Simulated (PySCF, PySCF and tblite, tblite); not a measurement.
# C7H6N2: conformers and averaged spectra, part 3 of 4

PySCF and tblite. Atoms count from 0.

## 6. Shieldings, conformer 3: PBE0/pcSseg-1

What the job is given:

```
{"job": {"xc": "PBE0", "basis": "pcSseg-1", "kind": "nmr", "pop": false}, "charge": 0, "multiplicity": 1}
N     -2.942537    -0.911165    -0.413708
C     -2.256139    -0.001678    -0.495465
C     -1.382321     1.142140    -0.579447
C     -0.319724     1.111081     0.540608
C      0.523890    -0.081249     0.410306
C      1.628922    -0.653123    -0.010896
C      2.869828    -0.610052    -0.596911
N      3.908088    -0.577231    -1.091015
C      0.590427    -1.552791     0.636488
H     -0.895789     1.139939    -1.559264
H     -1.986206     2.049218    -0.489899
H     -0.823390     1.094555     1.511554
H      0.293743     2.013178     0.469947
H      0.776752    -1.933409     1.634189
H      0.010042    -2.221424     0.011603
```

Standard output:

```text
coarse grid: 13448 points
cycle   1  E = -379.1080392597  dE =  1.551e+00  |g| = 5.543e-01  |ddm| = 3.890e+00
cycle   2  E = -378.8286913950  dE =  2.793e-01  |g| = 1.253e+00  |ddm| = 1.745e+00
cycle   3  E = -379.1853492888  dE = -3.567e-01  |g| = 1.005e-01  |ddm| = 1.143e+00
cycle   4  E = -379.1872778652  dE = -1.929e-03  |g| = 5.313e-02  |ddm| = 1.569e-01
cycle   5  E = -379.1878317166  dE = -5.539e-04  |g| = 2.796e-02  |ddm| = 7.881e-02
cycle   6  E = -379.1880047017  dE = -1.730e-04  |g| = 6.238e-03  |ddm| = 2.456e-02
cycle   7  E = -379.1880117888  dE = -7.087e-06  |g| = 2.477e-03  |ddm| = 7.065e-03
final grid: 132672 points
cycle   8  E = -379.2410208868  dE = -2.646e-05  |g| = 8.768e-03  |ddm| = 5.665e-02
cycle   9  E = -379.2409839441  dE =  3.694e-05  |g| = 1.547e-02  |ddm| = 2.301e-02
cycle  10  E = -379.2410373758  dE = -5.343e-05  |g| = 3.088e-03  |ddm| = 1.516e-02
cycle  11  E = -379.2410395044  dE = -2.129e-06  |g| = 5.280e-04  |ddm| = 2.642e-03
cycle  12  E = -379.2410395635  dE = -5.912e-08  |g| = 2.132e-04  |ddm| = 7.523e-04
cycle  13  E = -379.2410395737  dE = -1.015e-08  |g| = 5.954e-05  |ddm| = 2.215e-04
cycle  14  E = -379.2410395743  dE = -6.476e-10  |g| = 2.928e-05  |ddm| = 7.275e-05
converged SCF energy = -379.2410395743

GIAO shielding tensors (ppm)
atom      isotropic    diamagn.    paramagn.     s11        s22        s33       span
  0 N      -37.609     339.460    -377.069   -208.278   -201.009    296.461    504.739
  1 C       64.207     261.146    -196.938    -53.073    -46.939    292.635    345.708
  2 C      169.569     249.093     -79.524    162.560    167.069    179.077     16.518
  3 C      158.906     246.511     -87.605    143.940    162.183    170.596     26.655
  4 C       39.519     258.119    -218.600   -108.742     56.940    170.359    279.101
  5 C       88.087     256.537    -168.450    -42.485    122.899    183.848    226.333
  6 C       71.217     260.982    -189.765    -47.409    -37.066    298.125    345.534
  7 N      -87.546     341.787    -429.333   -222.373   -219.102    178.837    401.211
  8 C      168.137     247.757     -79.620    126.166    153.854    224.391     98.224
  9 H       29.439      29.227       0.212     25.527     28.111     34.680      9.153
 10 H       29.122      26.334       2.788     23.935     27.572     35.858     11.923
 11 H       28.589      29.204      -0.615     25.177     26.574     34.015      8.839
 12 H       28.628      29.201      -0.573     23.711     27.915     34.259     10.547
 13 H       30.025      30.518      -0.493     25.510     26.504     38.060     12.551
 14 H       29.754      31.375      -1.621     25.192     27.154     36.914     11.722
```

It took 18 s on 1 thread of Arm Neoverse V2, shared host; peak memory 0.91 GiB.

In short: HOMO -7.84 eV, LUMO -1.96 eV; dipole 4.20 D.

## 7. Shieldings, conformer 4: PBE0/pcSseg-1

What the job is given:

```
{"job": {"xc": "PBE0", "basis": "pcSseg-1", "kind": "nmr", "pop": false}, "charge": 0, "multiplicity": 1}
N     -2.252119     0.599319    -1.959170
C     -2.057681    -0.005298    -1.009755
C     -1.787864    -0.753632     0.193712
C     -0.717273    -0.044798     1.040322
C      0.545065     0.070241     0.303910
C      1.677051     0.686628     0.053792
C      2.593681     1.682652     0.284204
N      3.370191     2.509069     0.475955
C      1.375208    -0.553979    -0.766444
H     -2.716742    -0.851195     0.761745
H     -1.443288    -1.751910    -0.091829
H     -0.545132    -0.627130     1.952813
H     -1.061324     0.949894     1.339198
H      1.928405    -1.464410    -0.560799
H      1.087407    -0.437460    -1.805259
```

Standard output:

```text
coarse grid: 13448 points
cycle   1  E = -379.1080599134  dE =  1.558e+00  |g| = 5.537e-01  |ddm| = 3.889e+00
cycle   2  E = -378.8293130126  dE =  2.787e-01  |g| = 1.249e+00  |ddm| = 1.753e+00
cycle   3  E = -379.1859824658  dE = -3.567e-01  |g| = 1.025e-01  |ddm| = 1.151e+00
cycle   4  E = -379.1880505601  dE = -2.068e-03  |g| = 5.220e-02  |ddm| = 1.624e-01
cycle   5  E = -379.1885750158  dE = -5.245e-04  |g| = 2.829e-02  |ddm| = 7.770e-02
cycle   6  E = -379.1887510603  dE = -1.760e-04  |g| = 6.040e-03  |ddm| = 2.410e-02
cycle   7  E = -379.1887575581  dE = -6.498e-06  |g| = 2.536e-03  |ddm| = 7.284e-03
final grid: 132672 points
cycle   8  E = -379.2412978802  dE = -2.493e-05  |g| = 8.783e-03  |ddm| = 4.237e-02
cycle   9  E = -379.2412614673  dE =  3.641e-05  |g| = 1.544e-02  |ddm| = 2.250e-02
cycle  10  E = -379.2413142514  dE = -5.278e-05  |g| = 3.146e-03  |ddm| = 1.531e-02
cycle  11  E = -379.2413164788  dE = -2.227e-06  |g| = 5.293e-04  |ddm| = 2.777e-03
cycle  12  E = -379.2413165391  dE = -6.030e-08  |g| = 2.041e-04  |ddm| = 7.298e-04
cycle  13  E = -379.2413165484  dE = -9.254e-09  |g| = 5.690e-05  |ddm| = 2.064e-04
cycle  14  E = -379.2413165490  dE = -5.745e-10  |g| = 2.891e-05  |ddm| = 6.526e-05
converged SCF energy = -379.2413165490

GIAO shielding tensors (ppm)
atom      isotropic    diamagn.    paramagn.     s11        s22        s33       span
  0 N      -36.445     339.608    -376.053   -207.800   -202.629    301.094    508.894
  1 C       64.117     261.379    -197.263    -53.292    -47.136    292.778    346.070
  2 C      170.073     249.674     -79.601    163.012    169.234    177.973     14.961
  3 C      158.493     245.401     -86.908    143.932    162.123    169.423     25.491
  4 C       42.966     258.702    -215.736   -100.436     67.628    161.706    262.143
  5 C       89.866     255.437    -165.571    -42.684    130.717    181.567    224.251
  6 C       71.302     261.425    -190.123    -46.998    -37.080    297.984    344.982
  7 N      -86.518     341.917    -428.435   -223.831   -219.500    183.776    407.606
  8 C      171.766     247.447     -75.681    130.483    154.921    229.895     99.412
  9 H       29.159      26.319       2.840     24.317     27.223     35.937     11.620
 10 H       28.921      29.040      -0.119     25.398     26.884     34.481      9.083
 11 H       28.990      28.424       0.566     23.593     27.463     35.914     12.322
 12 H       28.366      29.313      -0.947     23.805     28.314     32.978      9.172
 13 H       30.235      30.319      -0.084     25.554     26.522     38.630     13.076
 14 H       29.865      31.068      -1.203     25.275     27.112     37.207     11.932
```

It took 18 s on 1 thread of Arm Neoverse V2, shared host; peak memory 0.9 GiB.

This run: HOMO -7.81 eV, LUMO -1.90 eV; dipole 6.16 D.

## 8. Shieldings, conformer 5: PBE0/pcSseg-1

What the job is given:

```
{"job": {"xc": "PBE0", "basis": "pcSseg-1", "kind": "nmr", "pop": false}, "charge": 0, "multiplicity": 1}
N      4.034362     0.510590     0.880105
C      2.962434     0.616924     0.499939
C      1.604944     0.729476     0.029548
C      0.730038    -0.390354     0.622523
C     -0.627319    -0.326747     0.077351
C     -1.930433    -0.396509     0.223370
C     -3.062023    -0.584814     0.978532
N     -4.016237    -0.736262     1.602219
C     -1.410401    -0.110001    -1.173801
H      1.214740     1.709055     0.320704
H      1.606948     0.666168    -1.062700
H      0.702974    -0.317690     1.713146
H      1.167894    -1.360723     0.360059
H     -1.519913     0.890904    -1.577107
H     -1.462423    -0.892027    -1.923468
```

Standard output:

```text
coarse grid: 13448 points
cycle   1  E = -379.1095555010  dE =  1.553e+00  |g| = 5.528e-01  |ddm| = 3.952e+00
cycle   2  E = -378.8303817058  dE =  2.792e-01  |g| = 1.248e+00  |ddm| = 1.805e+00
cycle   3  E = -379.1871563598  dE = -3.568e-01  |g| = 9.607e-02  |ddm| = 1.188e+00
cycle   4  E = -379.1888871746  dE = -1.731e-03  |g| = 5.155e-02  |ddm| = 1.358e-01
cycle   5  E = -379.1893566392  dE = -4.695e-04  |g| = 3.027e-02  |ddm| = 7.161e-02
cycle   6  E = -379.1895504668  dE = -1.938e-04  |g| = 5.794e-03  |ddm| = 2.457e-02
cycle   7  E = -379.1895573193  dE = -6.852e-06  |g| = 1.839e-03  |ddm| = 7.187e-03
final grid: 132672 points
cycle   8  E = -379.2417752909  dE = -3.040e-05  |g| = 7.492e-03  |ddm| = 4.388e-02
cycle   9  E = -379.2417605166  dE =  1.477e-05  |g| = 1.092e-02  |ddm| = 1.784e-02
cycle  10  E = -379.2417874661  dE = -2.695e-05  |g| = 2.835e-03  |ddm| = 1.196e-02
cycle  11  E = -379.2417893378  dE = -1.872e-06  |g| = 4.492e-04  |ddm| = 2.699e-03
cycle  12  E = -379.2417893754  dE = -3.767e-08  |g| = 2.144e-04  |ddm| = 6.278e-04
cycle  13  E = -379.2417893853  dE = -9.857e-09  |g| = 6.172e-05  |ddm| = 2.144e-04
cycle  14  E = -379.2417893861  dE = -8.113e-10  |g| = 1.889e-05  |ddm| = 6.893e-05
converged SCF energy = -379.2417893861

GIAO shielding tensors (ppm)
atom      isotropic    diamagn.    paramagn.     s11        s22        s33       span
  0 N      -36.292     338.476    -374.768   -205.081   -203.464    299.668    504.749
  1 C       64.752     257.627    -192.875    -52.665    -47.044    293.964    346.629
  2 C      171.193     246.603     -75.410    159.543    170.664    183.372     23.829
  3 C      157.426     247.894     -90.469    138.321    162.679    171.277     32.956
  4 C       43.956     254.627    -210.671   -100.127     68.116    163.879    264.006
  5 C       91.733     255.283    -163.550    -37.898    131.161    181.935    219.833
  6 C       71.550     260.924    -189.374    -46.597    -36.780    298.026    344.623
  7 N      -87.018     341.444    -428.461   -225.038   -220.906    184.891    409.929
  8 C      171.727     246.805     -75.078    131.826    153.730    229.625     97.800
  9 H       29.496      27.928       1.567     24.416     29.228     34.844     10.428
 10 H       28.940      28.405       0.535     23.602     28.865     34.354     10.752
 11 H       28.323      29.390      -1.068     23.354     29.274     32.340      8.986
 12 H       28.846      29.219      -0.373     24.077     28.139     34.323     10.247
 13 H       30.277      29.859       0.418     25.989     27.018     37.825     11.836
 14 H       30.304      29.691       0.613     25.741     26.596     38.576     12.835
```

Wall time 18 s (1 thread of Arm Neoverse V2, shared host); peak memory 0.9 GiB.

In short: HOMO -7.99 eV, LUMO -2.04 eV; dipole 3.03 D.

## 9. Couplings, conformer 1: B3LYP/6-31G*+pcJ-1

What the job is given:

```
{"job": {"xc": "B3LYP", "basis": {"default": "6-31G*", "H": "pcJ-1"}, "nuclei": ["H", "F", "P", "Si", "B"], "kind": "j"}, "charge": 0, "multiplicity": 1}
N     -3.932445    -0.842755     0.747671
C     -2.798758    -0.861157     0.607603
C     -1.369920    -0.848926     0.421294
C     -0.906195     0.523517    -0.092155
C      0.545654     0.569326    -0.258312
C      1.718324    -0.016678    -0.173335
C      2.513677    -1.095821     0.123120
N      3.177146    -2.001669     0.372448
C      1.700825     1.416708    -0.671052
H     -0.888213    -1.077776     1.376397
H     -1.100334    -1.631582    -0.293646
H     -1.210113     1.310561     0.607605
H     -1.384582     0.749649    -1.051984
H      1.878591     1.609692    -1.723081
H      2.051929     2.204898    -0.014486
```

Standard output:

```text
coarse grid: 13448 points
cycle   1  E = -379.7155667640  dE =  1.523e+00  |g| = 5.942e-01  |ddm| = 4.283e+00
cycle   2  E = -379.3665560084  dE =  3.490e-01  |g| = 1.360e+00  |ddm| = 2.384e+00
cycle   3  E = -379.8027300949  dE = -4.362e-01  |g| = 1.465e-01  |ddm| = 1.664e+00
cycle   4  E = -379.8077454289  dE = -5.015e-03  |g| = 5.498e-02  |ddm| = 1.930e-01
cycle   5  E = -379.8081794148  dE = -4.340e-04  |g| = 3.916e-02  |ddm| = 9.412e-02
cycle   6  E = -379.8085173274  dE = -3.379e-04  |g| = 7.482e-03  |ddm| = 3.884e-02
cycle   7  E = -379.8085298812  dE = -1.255e-05  |g| = 1.711e-03  |ddm| = 8.928e-03
cycle   8  E = -379.8085303914  dE = -5.102e-07  |g| = 1.019e-03  |ddm| = 2.692e-03
final grid: 132672 points
cycle   9  E = -379.7387838634  dE = -3.182e-05  |g| = 5.671e-03  |ddm| = 2.919e-02
cycle  10  E = -379.7387793035  dE =  4.560e-06  |g| = 7.239e-03  |ddm| = 1.241e-02
cycle  11  E = -379.7387910682  dE = -1.176e-05  |g| = 2.637e-03  |ddm| = 8.145e-03
cycle  12  E = -379.7387925933  dE = -1.525e-06  |g| = 4.234e-04  |ddm| = 2.889e-03
cycle  13  E = -379.7387926226  dE = -2.932e-08  |g| = 1.993e-04  |ddm| = 5.038e-04
cycle  14  E = -379.7387926315  dE = -8.966e-09  |g| = 7.927e-05  |ddm| = 3.032e-04
cycle  15  E = -379.7387926332  dE = -1.705e-09  |g| = 9.942e-06  |ddm| = 9.054e-05
cycle  16  E = -379.7387926333  dE = -4.547e-12  |g| = 9.111e-06  |ddm| = 1.469e-05
converged SCF energy = -379.7387926333

Indirect spin-spin couplings (Hz)
  i      j    bonds     total        FC       PSO       DSO        SD
  9 H   10 H    2    -17.931   -17.688     1.835    -2.078         -
  9 H   11 H    3      3.818     3.824     0.326    -0.331         -
  9 H   12 H    3     13.843    14.633     1.913    -2.704         -
  9 H   13 H    5     -0.263     0.065     0.776    -1.104         -
  9 H   14 H    5     -0.159     0.018     0.384    -0.562         -
 10 H   11 H    3     13.836    14.627     1.914    -2.705         -
 10 H   12 H    3      4.304     4.288     0.286    -0.270         -
 10 H   13 H    5     -0.153     0.020     0.374    -0.546         -
 10 H   14 H    5     -0.258     0.072     0.781    -1.111         -
 11 H   12 H    2    -23.763   -23.578     1.775    -1.960         -
 11 H   13 H    4     -1.913    -1.574     0.771    -1.109         -
 11 H   14 H    4     -1.368    -1.346     0.009    -0.031         -
 12 H   13 H    4     -1.339    -1.316     0.013    -0.036         -
 12 H   14 H    4     -1.875    -1.541     0.761    -1.095         -
 13 H   14 H    2      4.878     5.490     2.424    -3.036         -
```

Run time: 21 s. Hardware: 1 thread of Arm Neoverse V2, shared host; peak memory 0.89 GiB.

Key values: HOMO -7.49 eV, LUMO -1.84 eV; dipole 3.32 D.

## 10. Couplings, conformer 2: B3LYP/6-31G*+pcJ-1

What the job is given:

```
{"job": {"xc": "B3LYP", "basis": {"default": "6-31G*", "H": "pcJ-1"}, "nuclei": ["H", "F", "P", "Si", "B"], "kind": "j"}, "charge": 0, "multiplicity": 1}
N      2.357342     1.073222     1.597960
C      2.071010     0.651964     0.575677
C      1.700095     0.083329    -0.697409
C      0.649273    -1.021516    -0.500677
C     -0.614513    -0.472649    -0.004844
C     -1.384946     0.567342     0.217892
C     -1.648492     1.913796     0.161282
N     -1.878095     3.038675     0.094542
C     -1.932950    -0.791408     0.612992
H      1.298991     0.879318    -1.331104
H      2.597709    -0.325134    -1.169467
H      1.017134    -1.776009     0.202708
H      0.466286    -1.527207    -1.455825
H     -2.716749    -1.236486     0.009746
H     -1.986508    -1.049245     1.664614
```

Standard output:

```text
coarse grid: 13448 points
cycle   1  E = -379.7102735052  dE =  1.528e+00  |g| = 5.991e-01  |ddm| = 4.256e+00
cycle   2  E = -379.3493336486  dE =  3.609e-01  |g| = 1.381e+00  |ddm| = 2.337e+00
cycle   3  E = -379.7991998644  dE = -4.499e-01  |g| = 1.544e-01  |ddm| = 1.631e+00
cycle   4  E = -379.8048808471  dE = -5.681e-03  |g| = 5.437e-02  |ddm| = 2.214e-01
cycle   5  E = -379.8053102722  dE = -4.294e-04  |g| = 3.892e-02  |ddm| = 9.620e-02
cycle   6  E = -379.8056542324  dE = -3.440e-04  |g| = 7.117e-03  |ddm| = 3.856e-02
cycle   7  E = -379.8056645710  dE = -1.034e-05  |g| = 2.452e-03  |ddm| = 9.110e-03
cycle   8  E = -379.8056658384  dE = -1.267e-06  |g| = 1.082e-03  |ddm| = 3.438e-03
final grid: 132672 points
cycle   9  E = -379.7366782833  dE = -3.176e-05  |g| = 5.802e-03  |ddm| = 3.030e-02
cycle  10  E = -379.7366725226  dE =  5.761e-06  |g| = 7.693e-03  |ddm| = 1.301e-02
cycle  11  E = -379.7366855060  dE = -1.298e-05  |g| = 2.978e-03  |ddm| = 8.935e-03
cycle  12  E = -379.7366874404  dE = -1.934e-06  |g| = 4.120e-04  |ddm| = 3.230e-03
cycle  13  E = -379.7366874676  dE = -2.719e-08  |g| = 2.065e-04  |ddm| = 5.010e-04
cycle  14  E = -379.7366874774  dE = -9.824e-09  |g| = 7.227e-05  |ddm| = 3.028e-04
cycle  15  E = -379.7366874789  dE = -1.471e-09  |g| = 9.274e-06  |ddm| = 8.947e-05
cycle  16  E = -379.7366874789  dE = -1.887e-11  |g| = 3.624e-06  |ddm| = 1.372e-05
converged SCF energy = -379.7366874789

Indirect spin-spin couplings (Hz)
  i      j    bonds     total        FC       PSO       DSO        SD
  9 H   10 H    2    -17.526   -17.201     1.942    -2.266         -
  9 H   11 H    3     13.984    14.774     1.910    -2.699         -
  9 H   12 H    3      3.104     3.145     0.409    -0.450         -
  9 H   13 H    5     -0.212     0.032     0.533    -0.777         -
  9 H   14 H    5     -0.314     0.021     0.740    -1.075         -
 10 H   11 H    3      2.665     2.721     0.427    -0.482         -
 10 H   12 H    3      5.249     5.196     0.219    -0.166         -
 10 H   13 H    5     -0.249     0.058     0.756    -1.063         -
 10 H   14 H    5     -0.446    -0.118     0.764    -1.091         -
 11 H   12 H    2    -22.230   -21.986     1.838    -2.082         -
 11 H   13 H    4     -1.423    -1.146     0.623    -0.899         -
 11 H   14 H    4     -0.784    -0.772    -0.011    -0.001         -
 12 H   13 H    4     -1.643    -1.575     0.094    -0.162         -
 12 H   14 H    4     -2.049    -1.648     0.905    -1.307         -
 13 H   14 H    2      5.199     5.810     2.408    -3.019         -
```

Run time: 21 s. Hardware: 1 thread of Arm Neoverse V2, shared host; peak memory 0.85 GiB.

This run: HOMO -7.34 eV, LUMO -1.70 eV; dipole 6.32 D.

## 11. Couplings, conformer 3: B3LYP/6-31G*+pcJ-1

What the job is given:

```
{"job": {"xc": "B3LYP", "basis": {"default": "6-31G*", "H": "pcJ-1"}, "nuclei": ["H", "F", "P", "Si", "B"], "kind": "j"}, "charge": 0, "multiplicity": 1}
N     -2.942537    -0.911165    -0.413708
C     -2.256139    -0.001678    -0.495465
C     -1.382321     1.142140    -0.579447
C     -0.319724     1.111081     0.540608
C      0.523890    -0.081249     0.410306
C      1.628922    -0.653123    -0.010896
C      2.869828    -0.610052    -0.596911
N      3.908088    -0.577231    -1.091015
C      0.590427    -1.552791     0.636488
H     -0.895789     1.139939    -1.559264
H     -1.986206     2.049218    -0.489899
H     -0.823390     1.094555     1.511554
H      0.293743     2.013178     0.469947
H      0.776752    -1.933409     1.634189
H      0.010042    -2.221424     0.011603
```

Standard output:

```text
coarse grid: 13448 points
cycle   1  E = -379.7116159887  dE =  1.519e+00  |g| = 5.951e-01  |ddm| = 4.252e+00
cycle   2  E = -379.3593825259  dE =  3.522e-01  |g| = 1.368e+00  |ddm| = 2.296e+00
cycle   3  E = -379.7984004370  dE = -4.390e-01  |g| = 1.518e-01  |ddm| = 1.592e+00
cycle   4  E = -379.8037512406  dE = -5.351e-03  |g| = 5.801e-02  |ddm| = 2.155e-01
cycle   5  E = -379.8043469788  dE = -5.957e-04  |g| = 3.596e-02  |ddm| = 1.006e-01
cycle   6  E = -379.8046513558  dE = -3.044e-04  |g| = 8.216e-03  |ddm| = 3.760e-02
cycle   7  E = -379.8046645822  dE = -1.323e-05  |g| = 3.064e-03  |ddm| = 1.008e-02
cycle   8  E = -379.8046665545  dE = -1.972e-06  |g| = 1.103e-03  |ddm| = 3.729e-03
final grid: 132672 points
cycle   9  E = -379.7363560730  dE = -3.223e-05  |g| = 5.640e-03  |ddm| = 3.290e-02
cycle  10  E = -379.7363504276  dE =  5.645e-06  |g| = 7.527e-03  |ddm| = 1.200e-02
cycle  11  E = -379.7363627491  dE = -1.232e-05  |g| = 2.925e-03  |ddm| = 8.536e-03
cycle  12  E = -379.7363646179  dE = -1.869e-06  |g| = 3.913e-04  |ddm| = 3.231e-03
cycle  13  E = -379.7363646458  dE = -2.790e-08  |g| = 1.700e-04  |ddm| = 4.704e-04
cycle  14  E = -379.7363646515  dE = -5.672e-09  |g| = 8.117e-05  |ddm| = 2.663e-04
cycle  15  E = -379.7363646533  dE = -1.824e-09  |g| = 1.431e-05  |ddm| = 1.034e-04
cycle  16  E = -379.7363646533  dE = -3.911e-11  |g| = 7.331e-06  |ddm| = 1.757e-05
converged SCF energy = -379.7363646533

Indirect spin-spin couplings (Hz)
  i      j    bonds     total        FC       PSO       DSO        SD
  9 H   10 H    2    -17.561   -17.221     1.958    -2.298         -
  9 H   11 H    3     14.134    14.922     1.926    -2.714         -
  9 H   12 H    3      4.142     4.121     0.324    -0.304         -
  9 H   13 H    5     -0.283     0.076     0.855    -1.214         -
 10 H   11 H    3      4.083     4.083     0.334    -0.334         -
 10 H   12 H    3      4.475     4.445     0.266    -0.236         -
 10 H   13 H    5     -0.553    -0.199     0.846    -1.199         -
 10 H   14 H    5     -0.566    -0.219     0.758    -1.105         -
 11 H   12 H    2    -13.024   -12.669     1.899    -2.253         -
 11 H   13 H    4     -0.547    -0.532     0.012    -0.028         -
 11 H   14 H    4     -1.217    -0.944     0.587    -0.859         -
 12 H   13 H    4     -1.272    -0.842     0.867    -1.297         -
 12 H   14 H    4     -0.991    -0.455     1.108    -1.644         -
 13 H   14 H    2      4.764     5.339     2.324    -2.900         -
```

Run time: 20 s. Hardware: 1 thread of Arm Neoverse V2, shared host; peak memory 0.84 GiB.

Key values: HOMO -7.34 eV, LUMO -1.82 eV; dipole 4.08 D.

(Continued in part 4 of 4.)
